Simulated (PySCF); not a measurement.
# C3H5F3S: runs on many settings

Which settings matter for C3H5F3S (`FC(F)(F)CCS`), and how do bad ones show?

Computed with PySCF 2.14.0, with density-fitted response routines of our own, on a single molecule, in the gas phase or a continuum. Atoms are numbered from 0 throughout.

### Step 1. The starting structure

12 atoms, charge 0, multiplicity 1; geometry from: GFN2-xTB.

Bonds of the start (Å): F0–C1 1.34, C1–F2 1.34, C1–F3 1.34, C1–C4 1.52, C4–C5 1.52, C5–S6 1.83, C4–H7 1.09, C4–H8 1.09, C5–H9 1.09, C5–H10 1.09, S6–H11 1.33.

### Step 2. Indirect couplings: CAM-B3LYP/def2-SVP

Job settings and geometry (Å):

```
{"job": {"kind": "j", "xc": "CAM-B3LYP", "basis": "def2-SVP"}, "charge": 0, "multiplicity": 1}
F     -2.311907     1.064234     0.694249
C     -1.508213     0.288884    -0.047281
F     -2.066970    -0.928643    -0.078804
F     -1.565501     0.766941    -1.300124
C     -0.091000     0.262954     0.492228
C      0.801343    -0.619997    -0.371452
S      2.502961    -0.685838     0.285082
H     -0.126465    -0.113734     1.516234
H      0.274875     1.292044     0.507711
H      0.451056    -1.652071    -0.360333
H      0.836672    -0.263409    -1.400718
H      2.804349     0.587949     0.037182
```

Level: CAM-B3LYP/def2-SVP indirect spin-spin coupling, non-relativistic, gas phase.

On the command line:

```sh
$ OMP_NUM_THREADS=1 python probes_run.py task.json out
```

This one command runs all jobs of the session in turn.

What it wrote:

```text
coarse grid: 11240 points
cycle   1  E = -814.2381233466  dE =  9.998e-01  |g| = 9.566e-01  |ddm| = 3.457e+00
cycle   2  E = -814.1843669061  dE =  5.376e-02  |g| = 1.184e+00  |ddm| = 1.606e+00
cycle   3  E = -814.4078046544  dE = -2.234e-01  |g| = 5.224e-02  |ddm| = 8.453e-01
cycle   4  E = -814.4083336349  dE = -5.290e-04  |g| = 2.110e-02  |ddm| = 7.479e-02
cycle   5  E = -814.4084356974  dE = -1.021e-04  |g| = 4.275e-03  |ddm| = 2.532e-02
cycle   6  E = -814.4084403999  dE = -4.702e-06  |g| = 1.171e-03  |ddm| = 6.575e-03
final grid: 107048 points
cycle   7  E = -814.5001653788  dE = -2.322e-05  |g| = 3.961e-03  |ddm| = 1.560e-02
cycle   8  E = -814.5001648066  dE =  5.722e-07  |g| = 4.503e-03  |ddm| = 7.115e-03
cycle   9  E = -814.5001687179  dE = -3.911e-06  |g| = 2.353e-04  |ddm| = 3.648e-03
cycle  10  E = -814.5001687268  dE = -8.833e-09  |g| = 1.383e-04  |ddm| = 3.489e-04
cycle  11  E = -814.5001687308  dE = -3.981e-09  |g| = 1.966e-05  |ddm| = 1.393e-04
cycle  12  E = -814.5001687309  dE = -9.686e-11  |g| = 6.044e-06  |ddm| = 3.886e-05
converged SCF energy = -814.5001687309

Indirect spin-spin couplings (Hz)
  i      j    bonds     total        FC       PSO       DSO        SD
  0 F    1 C    1   -394.619  -377.446   -26.329     1.476     7.680
  0 F    2 F    2    353.807   325.816   -13.478    -0.219    41.688
  0 F    3 F    2    358.908   330.006   -13.010    -0.207    42.119
  0 F    4 C    2     57.571    60.703    -3.822     0.076     0.613
  0 F    5 C    3     16.742    16.512     0.401    -0.275     0.104
  0 F    6 S    4      0.669     0.043     0.179    -0.058     0.505
  0 F    7 H    3      2.326     2.375     0.115     0.243    -0.407
  0 F    8 H    3      2.442     2.495     0.097     0.280    -0.430
  0 F    9 H    4     -1.807    -1.155     0.609    -1.214    -0.047
  0 F   10 H    4     -1.685    -1.006     0.591    -1.226    -0.044
  1 C    2 F    1   -377.411  -359.769   -26.634     1.500     7.491
  1 C    3 F    1   -375.514  -358.646   -26.072     1.501     7.703
  1 C    4 C    1    126.880   127.834    -1.372     0.418         -
  1 C    5 C    2     -3.259    -3.321    -0.060     0.122         -
  1 C    6 S    3      1.591     1.564     0.032    -0.005         -
  1 C    7 H    2     -7.595    -7.799    -0.192     0.396         -
  1 C    8 H    2     -7.674    -7.876    -0.205     0.407         -
  1 C    9 H    3      1.993     1.850    -0.155     0.298         -
  1 C   10 H    3      1.474     1.327    -0.159     0.306         -
  1 C   11 H    4     -0.276    -0.322     0.073    -0.027         -
  2 F    3 F    2    361.471   342.247   -21.573    -0.152    40.949
  2 F    4 C    2     59.800    61.698    -2.818     0.082     0.839
  2 F    5 C    3      4.512     4.898    -0.522     0.153    -0.016
  2 F    7 H    3      2.944     2.519     0.556     0.206    -0.337
  2 F    8 H    3     30.049    31.464     0.572    -1.979    -0.008
  2 F    9 H    4      1.689     1.504    -1.103     1.471    -0.183
  2 F   11 H    5      0.770     1.055     0.628    -0.878    -0.035
  3 F    4 C    2     57.364    59.259    -2.831     0.085     0.851
  3 F    5 C    3      4.953     5.375    -0.558     0.155    -0.019
  3 F    6 S    4      0.236     0.073     0.344    -0.044    -0.137
  3 F    7 H    3     31.002    32.400     0.612    -1.981    -0.028
  3 F    8 H    3      3.103     2.670     0.554     0.228    -0.349
  3 F   10 H    4      1.899     1.711    -1.117     1.502    -0.196
  4 C    5 C    1     86.253    86.414    -0.440     0.279         -
  4 C    6 S    2      0.442     0.814    -0.379     0.007         -
  4 C    7 H    1    173.237   171.689     0.383     1.164         -
  4 C    8 H    1    171.729   170.112     0.442     1.174         -
  4 C    9 H    2     -5.688    -5.793     0.044     0.060         -
  4 C   10 H    2     -3.658    -3.751     0.043     0.049         -
  4 C   11 H    3      1.216     1.111    -0.055     0.160         -
  5 C    6 S    1     -8.263    -9.940     1.640     0.037         -
  5 C    7 H    2     -7.298    -7.415     0.075     0.043         -
  5 C    8 H    2     -6.913    -7.031     0.078     0.040         -
  5 C    9 H    1    179.667   178.279     0.326     1.062         -
  5 C   10 H    1    184.196   182.812     0.326     1.058         -
  5 C   11 H    2     -1.811    -2.148     0.364    -0.026         -
  6 S    7 H    3      0.224     0.324    -0.114     0.015         -
  6 S    8 H    3      0.666     0.577     0.082     0.008         -
  6 S    9 H    2      4.751     4.280     0.498    -0.027         -
  6 S   10 H    2      0.032    -0.034     0.111    -0.044         -
  6 S   11 H    1     22.253    18.424     3.751     0.078         -
  7 H    8 H    2    -12.018   -12.036     1.481    -1.462         -
  7 H    9 H    3      2.805     2.486     0.125     0.193         -
  7 H   10 H    3      8.752     9.443     1.751    -2.442         -
  7 H   11 H    4     -0.326    -0.093     0.269    -0.502         -
  8 H    9 H    3      9.384    10.078     1.740    -2.434         -
  8 H   10 H    3      2.760     2.503     0.179     0.078         -
  8 H   11 H    4      0.820    -0.136    -0.961     1.917         -
  9 H   10 H    2    -11.591   -11.626     1.639    -1.604         -
  9 H   11 H    3      9.606    11.092     1.383    -2.869         -
 10 H   11 H    3      3.828     3.502    -0.117     0.443         -
```

It took 22 s on 1 thread of Intel Xeon Platinum 8488C, shared host; peak memory 0.74 GiB.

The basis is not made for couplings: without tight functions at the nuclei these values are rough.

A choice of the couplings up to four bonds, sorted by the number of bonds, with means over like pairs; isotopes 13C, 19F, 1H, 33S:

```csv
pair,bonds,J (Hz),Fermi contact (Hz),dihedral (°)
F0–C1,1,-382.5,-365.3,–
C5–H9,1,181.9,180.5,–
C4–H7,1,172.5,170.9,–
C1–C4,1,126.9,127.8,–
C4–C5,1,86.3,86.4,–
S6–H11,1,22.3,18.4,–
C5–S6,1,-8.3,-9.9,–
F0–F2,2,358.1,332.7,–
F0–C4,2,58.2,60.6,–
H7–H8,2,-12.0,-12.0,–
H9–H10,2,-11.6,-11.6,–
C1–H7,2,-7.6,-7.8,–
C5–H7,2,-7.1,-7.2,–
C4–H9,2,-4.7,-4.8,–
C1–C5,2,-3.3,-3.3,–
S6–H9,2,2.4,2.1,–
F0–H7,3,12.0,12.3,–
H7–H10,3,9.1,9.8,179
F0–C5,3,8.7,8.9,–
H9–H11,3,6.7,7.3,–
H7–H9,3,2.8,2.5,57
C1–H9,3,1.7,1.6,-62
C1–S6,3,1.6,1.6,-179
C4–H11,3,1.2,1.1,-67
```

Where two rows join the same classes of atoms, they are the two kinds of pair (J and J′ of an AA′XX′ pattern), each a mean over its own pairs alone.

The spin-dipole term was solved for some atoms only; pairs without it lack that part.

The response was solved for the nuclei of C, F, H alone, so couplings that need other nuclei can be missing.

Quadrupole couplings from the field gradients of the same density:

```csv
atom,isotope,eQq/h (MHz),η
S6,33S,44.6,0.60
```

### Step 3. Spin-spin couplings: X3LYP/6-31G*

Same as in step 2 but for these lines:

```diff
@@ -1,2 +1,2 @@
-{"job": {"kind": "j", "xc": "CAM-B3LYP", "basis": "def2-SVP"}, "charge": 0, "multiplicity": 1}
+{"job": {"kind": "j", "xc": "X3LYP", "basis": "6-31G*", "scf": {"aux": "def2-universal-jkfit"}}, "charge": 0, "multiplicity": 1}
 F     -2.311907     1.064234     0.694249
```

Level: X3LYP/6-31G* indirect spin-spin coupling, non-relativistic, gas phase.

What it wrote:

```text
final grid: 107048 points
cycle   1  E = -814.6958075300  dE =  9.380e-01  |g| = 9.392e-01  |ddm| = 3.243e+00
cycle   2  E = -814.5280371167  dE =  1.678e-01  |g| = 1.420e+00  |ddm| = 1.438e+00
cycle   3  E = -814.8505980710  dE = -3.226e-01  |g| = 6.821e-02  |ddm| = 8.454e-01
cycle   4  E = -814.8515705523  dE = -9.725e-04  |g| = 3.207e-02  |ddm| = 1.012e-01
cycle   5  E = -814.8518160884  dE = -2.455e-04  |g| = 7.134e-03  |ddm| = 3.659e-02
cycle   6  E = -814.8518291622  dE = -1.307e-05  |g| = 1.854e-03  |ddm| = 1.135e-02
cycle   7  E = -814.8518300097  dE = -8.475e-07  |g| = 4.425e-04  |ddm| = 2.119e-03
cycle   8  E = -814.8518300544  dE = -4.475e-08  |g| = 1.040e-04  |ddm| = 4.962e-04
cycle   9  E = -814.8518300566  dE = -2.171e-09  |g| = 3.820e-05  |ddm| = 1.373e-04
cycle  10  E = -814.8518300568  dE = -2.572e-10  |g| = 1.157e-05  |ddm| = 3.691e-05
converged SCF energy = -814.8518300568

Indirect spin-spin couplings (Hz)
  i      j    bonds     total        FC       PSO       DSO        SD
  0 F    1 C    1   -260.302  -241.295   -27.132     1.528     6.597
  0 F    2 F    2    133.560   106.133   -16.120    -0.133    43.680
  0 F    3 F    2    136.044   107.394   -15.381    -0.121    44.151
  0 F    4 C    2     30.254    33.370    -3.807     0.087     0.605
  0 F    5 C    3      8.666     8.554     0.295    -0.271     0.088
  0 F    6 S    4      0.762    -0.066     0.251    -0.057     0.635
  0 F    7 H    3     -0.341     0.340    -0.537     0.280    -0.423
  0 F    8 H    3     -0.293     0.385    -0.551     0.315    -0.442
  0 F    9 H    4     -1.782    -0.846     0.334    -1.196    -0.074
  0 F   10 H    4     -1.646    -0.681     0.311    -1.207    -0.069
  0 F   11 H    5     -0.165    -0.015     0.327    -0.481     0.004
  1 C    2 F    1   -261.696  -242.456   -27.263     1.552     6.470
  1 C    3 F    1   -262.270  -243.758   -26.735     1.552     6.671
  1 C    4 C    1     76.222    77.089    -1.285     0.418         -
  1 C    5 C    2     -1.199    -1.269    -0.053     0.123         -
  1 C    6 S    3      0.807     0.780     0.032    -0.005         -
  1 C    7 H    2     -3.383    -3.544    -0.244     0.406         -
  1 C    8 H    2     -3.525    -3.685    -0.256     0.416         -
  1 C    9 H    3      1.539     1.418    -0.179     0.301         -
  1 C   10 H    3      1.109     0.984    -0.184     0.309         -
  1 C   11 H    4     -0.215    -0.244     0.055    -0.025         -
  2 F    3 F    2    125.433   107.859   -24.934    -0.064    42.573
  2 F    4 C    2     28.321    30.315    -2.921     0.090     0.837
  2 F    5 C    3      1.011     1.432    -0.557     0.158    -0.022
  2 F    7 H    3     -0.268     0.011    -0.164     0.244    -0.358
  2 F    8 H    3     18.722    20.482     0.142    -1.946     0.044
  2 F    9 H    4      1.398     1.385    -1.283     1.477    -0.181
  2 F   10 H    4     -0.181    -0.158     0.350    -0.169    -0.204
  2 F   11 H    5      0.326     0.760     0.463    -0.865    -0.033
  3 F    4 C    2     26.807    28.786    -2.929     0.093     0.856
  3 F    5 C    3      1.088     1.541    -0.589     0.160    -0.024
  3 F    6 S    4      0.277     0.110     0.374    -0.043    -0.164
  3 F    7 H    3     19.540    21.276     0.187    -1.947     0.023
  3 F    8 H    3     -0.119     0.150    -0.165     0.265    -0.369
  3 F    9 H    4     -0.213    -0.154     0.369    -0.225    -0.204
  3 F   10 H    4      1.519     1.502    -1.298     1.510    -0.195
  4 C    5 C    1     46.626    46.850    -0.499     0.276         -
  4 C    6 S    2      0.438     0.849    -0.418     0.006         -
  4 C    7 H    1    158.172   156.568     0.405     1.199         -
  4 C    8 H    1    156.265   154.586     0.470     1.209         -
  4 C    9 H    2     -2.843    -2.903    -0.004     0.063         -
  4 C   10 H    2     -0.877    -0.925    -0.005     0.052         -
  4 C   11 H    3      0.883     0.814    -0.094     0.164         -
  5 C    6 S    1     -4.873    -6.326     1.416     0.036         -
  5 C    7 H    2     -4.293    -4.385     0.047     0.045         -
  5 C    8 H    2     -4.055    -4.147     0.050     0.042         -
  5 C    9 H    1    157.359   155.921     0.340     1.097         -
  5 C   10 H    1    160.342   158.900     0.351     1.091         -
  5 C   11 H    2     -0.857    -1.096     0.259    -0.020         -
  6 S    7 H    3      0.313     0.457    -0.159     0.015         -
  6 S    8 H    3      0.705     0.683     0.014     0.008         -
  6 S    9 H    2      5.590     5.274     0.342    -0.027         -
  6 S   10 H    2     -0.225    -0.138    -0.043    -0.043         -
  6 S   11 H    1     31.313    27.994     3.226     0.092         -
  7 H    8 H    2    -15.464   -14.973     0.903    -1.393         -
  7 H    9 H    3      3.718     3.643    -0.151     0.225         -
  7 H   10 H    3     11.381    12.321     1.477    -2.417         -
  7 H   11 H    4     -0.506    -0.118     0.092    -0.480         -
  8 H    9 H    3     12.102    13.044     1.466    -2.408         -
  8 H   10 H    3      3.539     3.528    -0.100     0.110         -
  8 H   11 H    4      0.815    -0.144    -0.962     1.921         -
  9 H   10 H    2    -14.774   -14.278     1.042    -1.538         -
  9 H   11 H    3     12.506    14.268     1.071    -2.833         -
 10 H   11 H    3      4.888     4.754    -0.343     0.477         -
```

Run time: 13 s. Hardware: 1 thread of Intel Xeon Platinum 8488C, shared host; peak memory 0.64 GiB.

The basis is not made for couplings: without tight functions at the nuclei these values are rough.

Key values: J(F0,C1) -261.4 Hz, J(C5,H9) 158.9 Hz, J(C4,H7) 157.2 Hz (means over like pairs).

### Step 4. NMR shieldings: SCAN/pcSseg-1

Same as in step 3 but for these lines:

```diff
@@ -1,2 +1,2 @@
-{"job": {"kind": "j", "xc": "X3LYP", "basis": "6-31G*", "scf": {"aux": "def2-universal-jkfit"}}, "charge": 0, "multiplicity": 1}
+{"job": {"kind": "nmr", "xc": "SCAN", "basis": "pcSseg-1", "pop": false, "scf": {"conv": 0.1, "max_cycle": 99}}, "charge": 0, "multiplicity": 2}
 F     -2.311907     1.064234     0.694249
```

Method: SCAN/pcSseg-1.

What it wrote:

```text
RuntimeError: Electron number 66 and spin 1 are not consistent
Note mol.spin = 2S = Nalpha - Nbeta, not 2S+1
```

Run time: 0.02 s. Hardware: 1 thread of Intel Xeon Platinum 8488C, shared host.

**What went wrong.** Charge and multiplicity don't fit the number of electrons: an even count needs an odd multiplicity, and the reverse. Cure: mend the charge or the multiplicity.

(Continued in part 2 of 2.)
